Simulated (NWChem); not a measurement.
System: C₆H₄F₂; SMILES Fc1cccc(F)c1

Results from NWChem. Pople sets run with spherical d functions. Coordinates come from a PBE0/def2-SVP optimisation. Computed dipoles belong to the equilibrium geometry; the measured one is vibrationally averaged.

Measured dipole moment: 1.58 D (NIST CCCBDB, as tabulated in the package chemicals).

```tsv
level	dipole moment (D)	computed − measured	relative time (rough)
B3LYP/STO-3G	(withheld)	(withheld)	1
B3LYP/3-21G	1.27	-0.31	1
B3LYP/6-31G*	1.23	-0.35	5
B3LYP/def2-SVP	1.31	-0.27	3
B3LYP/def2-SVPD	(withheld)	(withheld)	6
B3LYP/def2-TZVP	1.39	-0.19	20
```

Q: Some entries are withheld; supply them.

A: 
- B3LYP/STO-3G, dipole moment (D): 0.29
- B3LYP/STO-3G, computed − measured: -1.29
- B3LYP/def2-SVPD, dipole moment (D): 1.48
- B3LYP/def2-SVPD, computed − measured: -0.10
